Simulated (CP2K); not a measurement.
# C2H2AlCl (SMILES Cl[C]1=[CH][AlH]1) at SCS-MP2/ccGRB-D (density fitting, core potential, ngrids 4, ri svd yes, wfc cutoff 200 Ry)

Aim: the vertical ionisation energy of C2H2AlCl at SCS-MP2/ccGRB-D (density fitting, core potential, ngrids 4, ri svd yes, wfc cutoff 200 Ry), from 2 runs. 

The results are computed with CP2K 2026.2.

2 further runs of the same task are left out: 1 that didn't finish, 1 set aside as unsound or not needed.

### Step 1. The molecule

C2H2AlCl: 6 atoms, total charge 0, spin state singlet. As SMILES, `Cl[C]1=[CH][AlH]1`. Geometry: a GFN2-xTB relaxation, a rough one for these elements and not checked as a minimum.

Bond lengths: Cl1–C2 1.739 Å, C2–C3 1.387 Å, C2–Al4 1.950 Å, C3–Al4 1.932 Å, C3–H5 1.086 Å, Al4–H6 1.558 Å. Angles: Cl1–C2–C3 122.2°, Cl1–C2–Al4 169.4°, C3–C2–Al4 68.4°, C2–C3–Al4 69.7°, C2–Al4–C3 41.9°, C2–C3–H5 126.9°, Al4–C3–H5 163.4°, C2–Al4–H6 157.7°, C3–Al4–H6 160.4°.

### Step 2. A single-point energy at SCS-MP2/ccGRB-D (density fitting, core potential, ngrids 4, ri svd yes, wfc cutoff 200 Ry)

Input file calc.inp:

```
&GLOBAL
   PROJECT_NAME calc
   RUN_TYPE ENERGY
   PRINT_LEVEL MEDIUM
&END GLOBAL

&FORCE_EVAL
   METHOD QUICKSTEP
   &DFT
      BASIS_SET_FILE_NAME BASIS_ccGRB_UZH
      POTENTIAL_FILE_NAME GTH_POTENTIALS
      AUTO_BASIS RI_AUX LARGE
      &QS
         METHOD GPW
         EPS_DEFAULT 1.0E-10
      &END QS
      &MGRID
         CUTOFF 280
         REL_CUTOFF 40
         NGRIDS 4
      &END MGRID
      ! isolated system
      &POISSON
         PERIODIC NONE
         POISSON_SOLVER MULTIPOLE
      &END POISSON
      ! SCF settings
      &SCF
         SCF_GUESS ATOMIC
         EPS_SCF 1.0E-06
         MAX_SCF 150
         ADDED_MOS 3
         &DIAGONALIZATION
            ALGORITHM STANDARD
         &END DIAGONALIZATION
         &MIXING
            METHOD DIRECT_P_MIXING
            ALPHA 0.4
         &END MIXING
      &END SCF
      ! functional
      &XC
         &XC_FUNCTIONAL NONE
         &END XC_FUNCTIONAL
         &HF
            FRACTION 1
            &SCREENING
               EPS_SCHWARZ 1.0E-09
            &END SCREENING
            &MEMORY
               MAX_MEMORY 1050
            &END MEMORY
         &END HF
         &WF_CORRELATION
            &RI_MP2
            &END RI_MP2
            SCALE_S 1.2
            SCALE_T 0.333333
            MEMORY 900
            &INTEGRALS
               ERI_METHOD GPW
               &WFC_GPW
                  CUTOFF 200
                  REL_CUTOFF 35
               &END WFC_GPW
            &END INTEGRALS
            &RI
               DO_SVD T
               EPS_SVD 1.0E-8
            &END RI
         &END WF_CORRELATION
      &END XC
      ! extra output
      &PRINT
         &MOMENTS
            PERIODIC F
            REFERENCE COM
            MAX_MOMENT 1
         &END MOMENTS
         &MO ON
            ENERGIES T
            OCCUPATION_NUMBERS T
            NDIGITS 6
            &EACH
               QS_SCF 0
            &END EACH
            ADD_LAST NUMERIC
         &END MO
         &HIRSHFELD OFF
         &END HIRSHFELD
      &END PRINT
   &END DFT
   &SUBSYS
      ! box in angstrom
      &CELL
         ABC 10.1 12 7.8
         PERIODIC NONE
      &END CELL
      &COORD
         Cl    -0.524760    -2.446830     0.130540
         C     -0.365190    -0.719360     0.009100
         C      0.855270    -0.077900     0.160360
         Al    -0.537260     1.211160    -0.205110
         H      1.814970    -0.543190     0.366170
         H     -1.243030     2.576130    -0.461070
      &END COORD
      &TOPOLOGY
         &CENTER_COORDINATES
         &END CENTER_COORDINATES
      &END TOPOLOGY
      &KIND Cl
         BASIS_SET ccGRB-D-q7
         POTENTIAL GTH-BLYP-q7
      &END KIND
      &KIND C
         BASIS_SET ccGRB-D-q4
         POTENTIAL GTH-BLYP-q4
      &END KIND
      &KIND Al
         BASIS_SET ccGRB-D-q3
         POTENTIAL GTH-BLYP-q3
      &END KIND
      &KIND H
         BASIS_SET ccGRB-D-q1
         POTENTIAL GTH-BLYP-q1
      &END KIND
   &END SUBSYS
&END FORCE_EVAL
```

Run with:

```sh
$ OMP_NUM_THREADS=1 cp2k.psmp -i calc.inp > calc.out 2>&1
```

What it wrote:

```text
CP2K| version string:                                       CP2K version 2026.2
[...]
 GLOBAL| Method name                                                        CP2K
[...]
 GLOBAL| Run type                                                         ENERGY
[...]
 DFT| Spin restricted Kohn-Sham (RKS) calculation                            RKS
 DFT| Multiplicity                                                             1
[...]
 DFT| Charge                                                                   0
[...]
 QS| Method:                                                                 GPW
[...]
 QS| Density cutoff [a.u.]:                                                140.0
[...]
 QS| Relative density cutoff [a.u.]:                                        20.0
[...]
                             - Atoms:                                          6
[...]
                             - Spherical basis functions:                     62
[...]
 Number of electrons:                                                         20
[...]
     1 P_Mix/Diag. 0.40E+00    1.2     1.15192051       -28.9325753139 -2.89E+01
[...]
    19 DIIS/Diag.  0.77E-06    0.2     0.00000099       -28.7506506967 -1.38E-12
  *** SCF run converged in    19 steps ***
[...]
  Overlap energy of the core charge distribution:               0.00000060219627
  Self energy of the core charge distribution:                -68.87858966605698
  Core Hamiltonian energy:                                     17.68534865065724
  Hartree energy:                                              29.49468194171893
  Exchange-correlation energy:                                  0.00000000000000
  Hartree-Fock Exchange energy:                                -7.05209222517071
  Total energy:                                               -28.75065069665524
[...]
                     Mulliken Population Analysis
 #  Atom  Element  Kind  Atomic population                           Net charge
       1     Cl       1          7.147720                             -0.147720
       2     C        2          4.074501                             -0.074501
       3     C        2          4.194119                             -0.194119
       4     Al       3          2.528974                              0.471026
       5     H        4          0.973299                              0.026701
       6     H        4          1.081387                             -0.081387
 # Total charge                             20.000000                 -0.000000
[...]
  Dipole moment [Debye]
    X= -0.1654480E+00 Y=  0.3462943E+01 Z= -0.3769023E+00  Total=      3.4873201
[...]
 ENERGY| Total FORCE_EVAL ( QS ) energy [hartree]            -29.186986920647914
[...]
```

It took 64 s on 1 thread of Arm Neoverse V1, shared host; peak memory 0.59 GiB.

### Step 3. The doublet cation, same level

Input file calc.inp:

```
&FORCE_EVAL
    METHOD QS
    &DFT
        BASIS_SET_FILE_NAME BASIS_ccGRB_UZH
        POTENTIAL_FILE_NAME GTH_POTENTIALS
        AUTO_BASIS RI_AUX LARGE
        CHARGE 1
        MULTIPLICITY 2
        UKS T
        &QS
            METHOD GPW
            EPS_DEFAULT 1.0E-10
        &END QS
        &MGRID
            CUTOFF 280
            REL_CUTOFF 40
            NGRIDS 4
        &END MGRID
        &POISSON
            PERIODIC NONE
            POISSON_SOLVER MULTIPOLE
        &END POISSON
        &SCF
            SCF_GUESS ATOMIC
            EPS_SCF 1.0E-06
            MAX_SCF 50
            &OT ON
                MINIMIZER DIIS
                PRECONDITIONER FULL_ALL
            &END OT
            &OUTER_SCF
                EPS_SCF 1.0E-06
                MAX_SCF 5
            &END OUTER_SCF
        &END SCF
        &XC
            &XC_FUNCTIONAL NONE
            &END XC_FUNCTIONAL
            &HF
                FRACTION 1
                &SCREENING
                    EPS_SCHWARZ 1.0E-09
                    SCREEN_ON_INITIAL_P F
                &END SCREENING
                &INTERACTION_POTENTIAL
                    POTENTIAL_TYPE COULOMB
                &END INTERACTION_POTENTIAL
                &MEMORY
                    MAX_MEMORY 1050
                &END MEMORY
            &END HF
            &WF_CORRELATION
                &RI_MP2
                &END RI_MP2
                SCALE_S 1.2
                SCALE_T 0.333333
                MEMORY 900
                &INTEGRALS
                    ERI_METHOD GPW
                    &WFC_GPW
                        CUTOFF 200
                        REL_CUTOFF 35
                    &END WFC_GPW
                &END INTEGRALS
                &RI
                    DO_SVD T
                    EPS_SVD 1.0E-8
                &END RI
            &END WF_CORRELATION
        &END XC
        &PRINT
            &MOMENTS
                PERIODIC F
                REFERENCE COM
                MAX_MOMENT 1
            &END MOMENTS
            &MO_CUBES
                NLUMO 3
                NHOMO -1
                WRITE_CUBE F
            &END MO_CUBES
            &HIRSHFELD OFF
            &END HIRSHFELD
        &END PRINT
    &END DFT
    &SUBSYS
        &CELL
            ABC [angstrom] 10.1 12 7.8
            PERIODIC NONE
        &END CELL
        &COORD
            Cl    -0.524760    -2.446830     0.130540
            C     -0.365190    -0.719360     0.009100
            C      0.855270    -0.077900     0.160360
            Al    -0.537260     1.211160    -0.205110
            H      1.814970    -0.543190     0.366170
            H     -1.243030     2.576130    -0.461070
        &END COORD
        &TOPOLOGY
            &CENTER_COORDINATES
            &END CENTER_COORDINATES
        &END TOPOLOGY
        &KIND Cl
            BASIS_SET ccGRB-D-q7
            POTENTIAL GTH-BLYP-q7
        &END KIND
        &KIND C
            BASIS_SET ccGRB-D-q4
            POTENTIAL GTH-BLYP-q4
        &END KIND
        &KIND Al
            BASIS_SET ccGRB-D-q3
            POTENTIAL GTH-BLYP-q3
        &END KIND
        &KIND H
            BASIS_SET ccGRB-D-q1
            POTENTIAL GTH-BLYP-q1
        &END KIND
    &END SUBSYS
&END FORCE_EVAL

&GLOBAL
    PROJECT_NAME calc
    RUN_TYPE ENERGY
    PRINT_LEVEL MEDIUM
&END GLOBAL
```

Run with:

```sh
$ OMP_NUM_THREADS=1 cp2k.psmp -i calc.inp > calc.out 2>&1
```

What it wrote:

```text
CP2K| version string:                                       CP2K version 2026.2
[...]
 GLOBAL| Method name                                                        CP2K
[...]
 GLOBAL| Run type                                                         ENERGY
[...]
 DFT| Spin unrestricted (spin-polarized) Kohn-Sham calculation               UKS
 DFT| Multiplicity                                                             2
[...]
 DFT| Charge                                                                   1
[...]
 QS| Method:                                                                 GPW
[...]
 QS| Density cutoff [a.u.]:                                                140.0
[...]
 QS| Relative density cutoff [a.u.]:                                        20.0
[...]
                             - Atoms:                                          6
[...]
                             - Spherical basis functions:                     62
[...]
 Number of electrons:                                                         10
[...]
     1 OT DIIS     0.15E+00    1.3     0.07199613       -26.9389611121 -2.69E+01
[...]
    50 OT DIIS     0.15E+00    0.4     0.00000096       -28.4396743541 -2.55E-09
  *** SCF run converged in    50 steps ***
[...]
  Overlap energy of the core charge distribution:               0.00000060219627
  Self energy of the core charge distribution:                -68.87858966605698
  Core Hamiltonian energy:                                     17.49358810009327
  Hartree energy:                                              29.76748623135402
  Exchange-correlation energy:                                  0.00000000000000
  Hartree-Fock Exchange energy:                                -6.82215962163673
  Total energy:                                               -28.43967435405016
[...]
                     Mulliken Population Analysis
 #  Atom  Element  Kind  Atomic population (alpha,beta) Net charge  Spin moment
       1     Cl       1         3.520584     3.380990     0.098426     0.139594
       2     C        2         2.095687     1.836322     0.067992     0.259365
       3     C        2         2.246378     1.736940     0.016682     0.509438
       4     Al       3         1.211230     1.115989     0.672780     0.095241
       5     H        4         0.451719     0.438086     0.110195     0.013633
       6     H        4         0.474402     0.491674     0.033924    -0.017271
 # Total charge and spin       10.000000     9.000000     1.000000     1.000000
[...]
  Dipole moment [Debye]
    X=  0.8468583E+00 Y=  0.5356373E+01 Z= -0.3572758E+00  Total=      5.4346618
[...]
 HOMO - LUMO gap [eV] :    9.054119
[...]
 ENERGY| Total FORCE_EVAL ( QS ) energy [hartree]            -28.834673674572965
[...]
```

Wall time 80 s (1 thread of Arm Neoverse V1, shared host); peak memory 0.62 GiB.

### Step 4. Results

Level: SCS-MP2/ccGRB-D (density fitting, core potential, ngrids 4, ri svd yes, wfc cutoff 200 Ry).

```
                                                                  quantity         value
                                            singlet C2H2AlCl: total energy  -29.18699 Eh
 singlet C2H2AlCl: dipole moment (of the density that the program reports)        3.49 D
                     singlet C2H2AlCl: HOMO energy (Hartree–Fock orbitals)      -9.72 eV
                     singlet C2H2AlCl: LUMO energy (Hartree–Fock orbitals)       1.33 eV
                   singlet C2H2AlCl: HOMO–LUMO gap (Hartree–Fock orbitals)      11.05 eV
                                      singlet C2H2AlCl: correlation energy    -436.3 mEh
                                              doublet cation: total energy  -28.83467 Eh
doublet cation: HOMO energy (Hartree–Fock orbitals) (highest over α and β)     -16.38 eV
 doublet cation: LUMO energy (Hartree–Fock orbitals) (lowest over α and β)      -7.33 eV
                                        doublet cation: correlation energy    -395.0 mEh
                         doublet cation: ⟨S²⟩ of the reference determinant         0.797
                        vertical ionisation energy (to the doublet cation)      9.587 eV
```

The vertical ionisation energy comes to 9.59 eV (925 kJ/mol).
